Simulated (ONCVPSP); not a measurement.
# An ONCV potential for fluorine, from input to tests

Task: generate the file, and judge it by its errors in other configurations, its logarithmic derivatives, its ghosts and its cutoff.

Program: ONCVPSP 4.0.1. Reference atom: PBE, scalar-relativistic, spherical and spin-unpolarised. All values are calculated.

### 1 Starting point

Typed settings, in words:

```json
{"element": "fluorine (F, Z = 9)", "type": "optimised norm-conserving Vanderbilt (ONCV)", "frozen core": "[He]", "valence charge": "7", "reference configuration": "2s1.75 2p5.25", "partial waves": "2s: rc 0.60 bohr, ncon 4, nbas 7, qcut 10.2 1/bohr, local; 2p: rc 1.55 bohr, ncon 4, nbas 7, qcut 8.8 1/bohr, 1 projector; d scattering state at 0.35 Ha: rc 1.40 bohr, ncon 5, nbas 8, qcut 6 1/bohr, 2 projectors, debl 1.6 Ha", "local potential": "the s channel", "core correction": "polynomial model core, fcfact 0.6"}
```

An earlier all-electron run gives the scale for the radii.

All-electron outer shells of the reference configuration (PBE, scalar-relativistic, ld1.x):

| shell | level (eV) | outermost node (bohr) | outermost maximum (bohr) |
| --- | --- | --- | --- |
| 1s | -663.53 | – | 0.11 |
| 2s | -30.02 | 0.24 | 0.76 |
| 2p | -11.22 | – | 0.71 |

### 2 The generation run

Contents of F.dat:

```
# ATOM AND REFERENCE CONFIGURATION
# atsym  z   nc   nv     iexc    psfile
  F 9.00    1    2        4      upf
#
#   n    l    f
    1    0    2.00
    2    0    1.75
    2    1    5.25
#
# PSEUDOPOTENTIAL AND OPTIMIZATION
# lmax
    2
#
#   l,   rc,      ep,       ncon, nbas, qcut
    0    0.60    0.00    4    7   10.20
    1    1.55    0.00    4    7    8.80
    2    1.40    0.35    5    8    6.00
#
# LOCAL POTENTIAL
# lloc, lpopt,  rc(5),   dvloc0
    0    5    0.60    0.00
#
# VANDERBILT-KLEINMAN-BYLANDER PROJECTORs
# l, nproj, debl
    0    0    2.70
    1    1    0.90
    2    2    1.60
#
# MODEL CORE CHARGE
# icmod, fcfact, rcfact
    1    0.60    0.00
#
# LOG DERIVATIVE ANALYSIS
# epsh1, epsh2, depsh
   -3.00    5.00    0.02
#
# OUTPUT GRID
# rlmax, drl
    6.00    0.01
#
# TEST CONFIGURATIONS
# ncnf
    4
# nvcnf
#   n    l    f
    2
    2    0    2.00
    2    1    5.00
#
    2
    2    0    2.00
    2    1    4.00
#
    2
    2    0    2.00
    2    1    3.00
#
    2
    2    0    2.00
    2    1    4.50
#
```

The run is started by

```
$ oncvpsp.x < F.dat > F.out
```

The output, F.out (without the consistency checks and plot data):

```text
ONCVPSP  (Optimized Norm-Conservinng Vanderbilt PSeudopotential)
scalar-relativistic version 4.0.1

#   n    l    f        energy (Ha)
    1    0    2.00    -2.4384434E+01
    2    0    1.75    -1.1032802E+00
    2    1    5.25    -4.1236189E-01

Reference configufation results
  iterations    19
  all-electron total energy (Ha)   -9.95716926D+01

Begin loop to  construct optimized pseudo wave functions
and semi-local pseudopoentials for all angular momenta

Calculating optimized projector #   1

 for l=   0

    Fraction of norm inside rc  0.175091
    Optimizing pswf for qcut=  10.21 a_B^-1,  ecut=  52.12 Ha
    Residual kinetic energy error=  1.41D-03 Ha

    Energy error per electron        Cutoff
         Ha          eV             Ha
         0.01000     0.27211       38.76
         0.00100     0.02721       54.65
         0.00010     0.00272      127.55
         0.00001     0.00027      309.71

Calculating optimized projector #   1

 for l=   1

    Fraction of norm inside rc  0.803706
    Optimizing pswf for qcut=   8.80 a_B^-1,  ecut=  38.71 Ha
    Residual kinetic energy error=  4.18D-06 Ha

    Energy error per electron        Cutoff
         Ha          eV             Ha
         0.01000     0.27211       23.11
         0.00100     0.02721       28.87
         0.00010     0.00272       33.42
         0.00001     0.00027       37.50

   Wellstate for l =  2  n =  3
     eigenvalue =   0.3500
     asymptotic potential =   0.8500
     half-point radius =  6.7715

   Wellstate for l =  2  n =  4
     eigenvalue =   1.9500
     asymptotic potential =   2.4500
     half-point radius =  3.5170

Calculating optimized projector #   1

 for l=   2

    Fraction of norm inside rc  0.005417
    Optimizing pswf for qcut=   6.01 a_B^-1,  ecut=  18.03 Ha
    Residual kinetic energy error=  2.15D-05 Ha

    Energy error per electron        Cutoff
         Ha          eV             Ha
         0.01000     0.27211        1.18
         0.00100     0.02721        4.76
         0.00010     0.00272       12.29
         0.00001     0.00027       21.28

Calculating optimized projector #   2

 for l=   2

    Fraction of norm inside rc  0.134619
    Optimizing pswf for qcut=   6.01 a_B^-1,  ecut=  18.03 Ha
    Residual kinetic energy error=  1.63D-03 Ha

    Energy error per electron        Cutoff
         Ha          eV             Ha
         0.01000     0.27211       11.41
         0.00100     0.02721       19.70
         0.00010     0.00272       28.43
         0.00001     0.00027       81.39

Construct Vanderbilt / Kleinmman-Bylander projectors

B matrix Hermiticity error, ll=   2
   1   2    4.9506E-06

  Orthonormal projector coefficients -1.9285E+01 -1.8289E+00

Model core correction analysis
  based on d2Exc/dn_idn_j

d2excae - all-electron derivatives

   -5.331167D-02   -4.435402D-02
   -4.456670D-02   -4.149661D-02

d2excps - pseudofunction derivatives with no core correction

   -5.101504D-02   -4.607999D-02
   -4.629162D-02   -4.185588D-02

rms 2nd derivative error    1.685076E-03

Polynomial model core charge

d2excps - pseudofunction derivatives with core correction

   -5.041578D-02   -4.567955D-02
   -4.589120D-02   -4.165438D-02

rms 2nd derivative error    1.726441E-03

Pseudoatom total energy  -23.485428

Diagnostic tests using Vanderbilt-Kleinman-Bylander pseudopotentials
  1 or more projectors used as specified by nproj input data

   l    rcore       rmatch      e in        delta e   norm test  slope test

   0   0.6031116   0.6214234  -1.1032802  -0.0000194   1.0000063   0.9999871

   1   1.5519534   1.5990740  -0.4123619  -0.0000020   0.9999975   1.0000050

   2   1.4018870   1.4444513   0.3500000   0.0000086   1.0000367   1.0000367
   2   1.4018870   1.4444513   1.9500000   0.0000238   1.0000833   1.0000833

 Testing for bound ghosts
   n   l    E NL Schr. Eq   E Basis Diag.   E Cutoff

   2   1       -0.412364       -0.404931     64.14

 Testing for highly-localized positive-energy ghosts
       l    <radius>/rc     E Basis Diag.   E Cutoff

Test configuration 0

   n   l     f        eae           eps        diff
   1   0  2.0000  -24.38443436
   2   0  1.7500   -1.10328018   -1.10329954   -1.94D-05
   2   1  5.2500   -0.41236189   -0.41236389   -2.00D-06

    Total energies and differences
      AE_ref= -9.95716926D+01  AE_tst= -9.95716926D+01  dif=  0.00D+00
      PS_ref= -2.34854276D+01  PS_tst= -2.34854276D+01  dif= -1.42D-14
      PSP excitation error=  1.42D-14

Test configuration 1

   n   l     f        eae           eps        diff
   1   0  2.0000  -24.37853201
   2   0  2.0000   -1.09878951   -1.09818141    6.08D-04
   2   1  5.0000   -0.40834358   -0.40759463    7.49D-04

    Total energies and differences
      AE_ref= -9.95716926D+01  AE_tst= -9.97443626D+01  dif= -1.73D-01
      PS_ref= -2.34854276D+01  PS_tst= -2.36581181D+01  dif= -1.73D-01
      PSP excitation error=  2.05D-05

Test configuration 2

   n   l     f        eae           eps        diff
   1   0  2.0000  -25.14104769
   2   0  2.0000   -1.74146106   -1.74202462   -5.64D-04
   2   1  4.0000   -1.04032161   -1.03510454    5.22D-03

    Total energies and differences
      AE_ref= -9.95716926D+01  AE_tst= -9.90317940D+01  dif=  5.40D-01
      PS_ref= -2.34854276D+01  PS_tst= -2.29478553D+01  dif=  5.38D-01
      PSP excitation error=  2.33D-03

Test configuration 3

   n   l     f        eae           eps        diff
   1   0  2.0000  -26.10145694
   2   0  2.0000   -2.49865894   -2.49560276    3.06D-03
   2   1  3.0000   -1.80083139   -1.77910691    2.17D-02

    Total energies and differences
      AE_ref= -9.95716926D+01  AE_tst= -9.76211871D+01  dif=  1.95D+00
      PS_ref= -2.34854276D+01  PS_tst= -2.15492608D+01  dif=  1.94D+00
      PSP excitation error=  1.43D-02

Test configuration 4

   n   l     f        eae           eps        diff
   1   0  2.0000  -24.73357002
   2   0  2.0000   -1.40406893   -1.40428923   -2.20D-04
   2   1  4.5000   -0.70677430   -0.70473726    2.04D-03

    Total energies and differences
      AE_ref= -9.95716926D+01  AE_tst= -9.94671589D+01  dif=  1.05D-01
      PS_ref= -2.34854276D+01  PS_tst= -2.33815329D+01  dif=  1.04D-01
      PSP excitation error=  6.39D-04
```

Wall time 2.1 s (1 thread of AMD EPYC 9R45, shared host).

All-electron and pseudo partial waves u(r) = r·R(r), from the program's wave files:

```tsv
r (bohr)	2p AE	2p PS
0.078	0.0927	0.0307
0.155	0.2671	0.1164
0.232	0.4463	0.2457
0.310	0.6018	0.4031
0.388	0.7228	0.5668
0.465	0.8088	0.7159
0.542	0.8648	0.8379
0.620	0.8959	0.9249
0.698	0.9063	0.9723
0.775	0.9011	0.9836
0.852	0.8846	0.9663
0.930	0.8596	0.9287
1.008	0.8288	0.8798
1.085	0.7948	0.8278
1.162	0.7587	0.7770
1.240	0.7210	0.7293
1.318	0.6831	0.6859
1.395	0.6461	0.6467
1.472	0.6098	0.6099
1.550	0.5742	0.5742
1.628	0.5400	0.5400
1.705	0.5076	0.5076
1.782	0.4767	0.4767
1.860	0.4470	0.4470
1.938	0.4188	0.4188
2.015	0.3926	0.3926
```

Densities times 4π (e/bohr³); a dash where the program caps the true core:

```tsv
r (bohr)	pseudo valence	true core	model core
0.078	2.517	–	143
0.232	8.588	93.08	66.89
0.388	15.31	6.86	6.86
0.542	17.18	0.5578	0.5578
0.698	13.89	0.04605	0.04605
0.852	9.218	0.004044	0.004044
1.008	5.501	0.0003553	0.0003553
1.162	3.233	3.311e-05	3.311e-05
1.318	1.93	3.061e-06	3.061e-06
1.472	1.193	3e-07	3e-07
1.628	0.7427	0	0
1.782	0.4701	0	0
1.938	0.2988	0	0
```

### 3 Transferability, from the output's test configurations

Energies count from the reference configuration 2s1.75 2p5.25; the error is all-electron less pseudo.

| valence configuration | charge | ΔE all-electron (eV) | error AE − PS (meV) |
| --- | --- | --- | --- |
| 2s2 2p5 | 0 | -4.699 | +0.6 |
| 2s2 2p4 | +1 | 14.691 | +63 |
| 2s2 2p3 | +2 | 53.075 | +389 |
| 2s2 2p4.5 | +0.5 | 2.845 | +17 |

### 4 Scattering by logarithmic derivatives

Taken from the files of the generation run. The phase is arctan(r·R′/R) of the radial function R, unwrapped, with energies in Ha. A pole is an energy at which the radial function vanishes at the test radius. The pseudo phase is shifted by a multiple of π to meet the all-electron one at the reference energy. Levels narrower than the energy grid can be missing from the poles. The last column is the largest difference on the grid between −0.5 and +0.5 Ha.

| channel | radius (bohr) | reference (Ha) | poles AE | poles PS | window around the reference with phases within 0.05 rad (Ha) | largest difference near zero (rad) |
| --- | --- | --- | --- | --- | --- | --- |
| s | 0.61 | -1.10 | none | none | the whole range | 0.001 |
| p | 1.57 | -0.41 | 0.12 | 0.13 | below 1.2 | 0.008 |
| d | 1.42 | 0.35 | none | none | the whole range | 0.000 |

Phases (rad) along the scan:

```tsv
E (Ha)	p AE	p PS	d AE	d PS
-2.98	1.197	1.198	1.245	1.245
-2.54	1.144	1.146	1.221	1.221
-2.10	1.062	1.065	1.192	1.192
-1.66	0.916	0.921	1.155	1.155
-1.22	0.573	0.582	1.108	1.108
-0.78	-0.379	-0.373	1.046	1.046
-0.34	-1.238	-1.238	0.959	0.959
0.10	-1.561	-1.557	0.832	0.832
0.54	-1.745	-1.732	0.635	0.635
0.98	-1.913	-1.881	0.324	0.324
1.42	-2.140	-2.063	-0.120	-0.120
1.86	-2.553	-2.352	-0.576	-0.576
2.30	-3.280	-2.874	-0.908	-0.908
2.74	-3.906	-3.550	-1.119	-1.119
3.18	-4.220	-4.003	-1.257	-1.257
3.62	-4.383	-4.241	-1.352	-1.352
4.06	-4.482	-4.377	-1.423	-1.423
4.50	-4.549	-4.463	-1.479	-1.479
4.94	-4.599	-4.524	-1.526	-1.527
```

### 5 Plane-wave cutoff and ghosts

From the same output: the cutoffs (Ha) at which the residual kinetic energy of the hardest occupied pseudo-wave falls to 1 and 0.1 mHa per electron are 55 Ha and 128 Ha.

The program's own ghost test: no bound ghost flagged; no localised positive-energy state flagged.

Cutoff (Ha) at which the first wave of each channel reaches a given error (Ha per electron):

```tsv
error	s	p	d
1.0e-02	38.8	23.1	1.2
3.2e-03	46.5	26.3	2.3
1.0e-03	54.6	28.9	4.8
3.2e-04	93.2	31.4	8.2
1.0e-04	127.5	33.4	12.3
3.2e-05	204.9	35.3	16.6
1.0e-05	309.7	37.5	21.3
```

### 6 Outcome

```
                                                quantity                  value
  cutoffs for 1 and 0.1 mHa per electron, occupied waves       55 Ha and 128 Ha
                                            bound ghosts             none found
                                          GHOST(+) flags     none at low energy
                            largest test error (AE − PS)  +389 meV, for 2s2 2p3
largest phase difference near zero energy, channels read              0.008 rad
 rms error of d²Exc/dn², without and with the model core      1.69 and 1.73 mHa
```

In words: The worst unpolarised test, 2s2 2p3, is off by 389 meV on 53.1 eV; by total energies transferability rates as poor. That test lies far up in energy; among those under 40 eV, nearer to bonding, the largest error is 63 meV. By its cutoff, 55 Ha for the looser tolerance, it is hard. At the looser tolerance the 2s wave is the slowest; 2p needs 29 Ha. No bound ghost shows below the valence levels. Near zero energy the phases of the channels with partial waves agree within 0.008 rad. All of this concerns the isolated atom, not yet a solid.
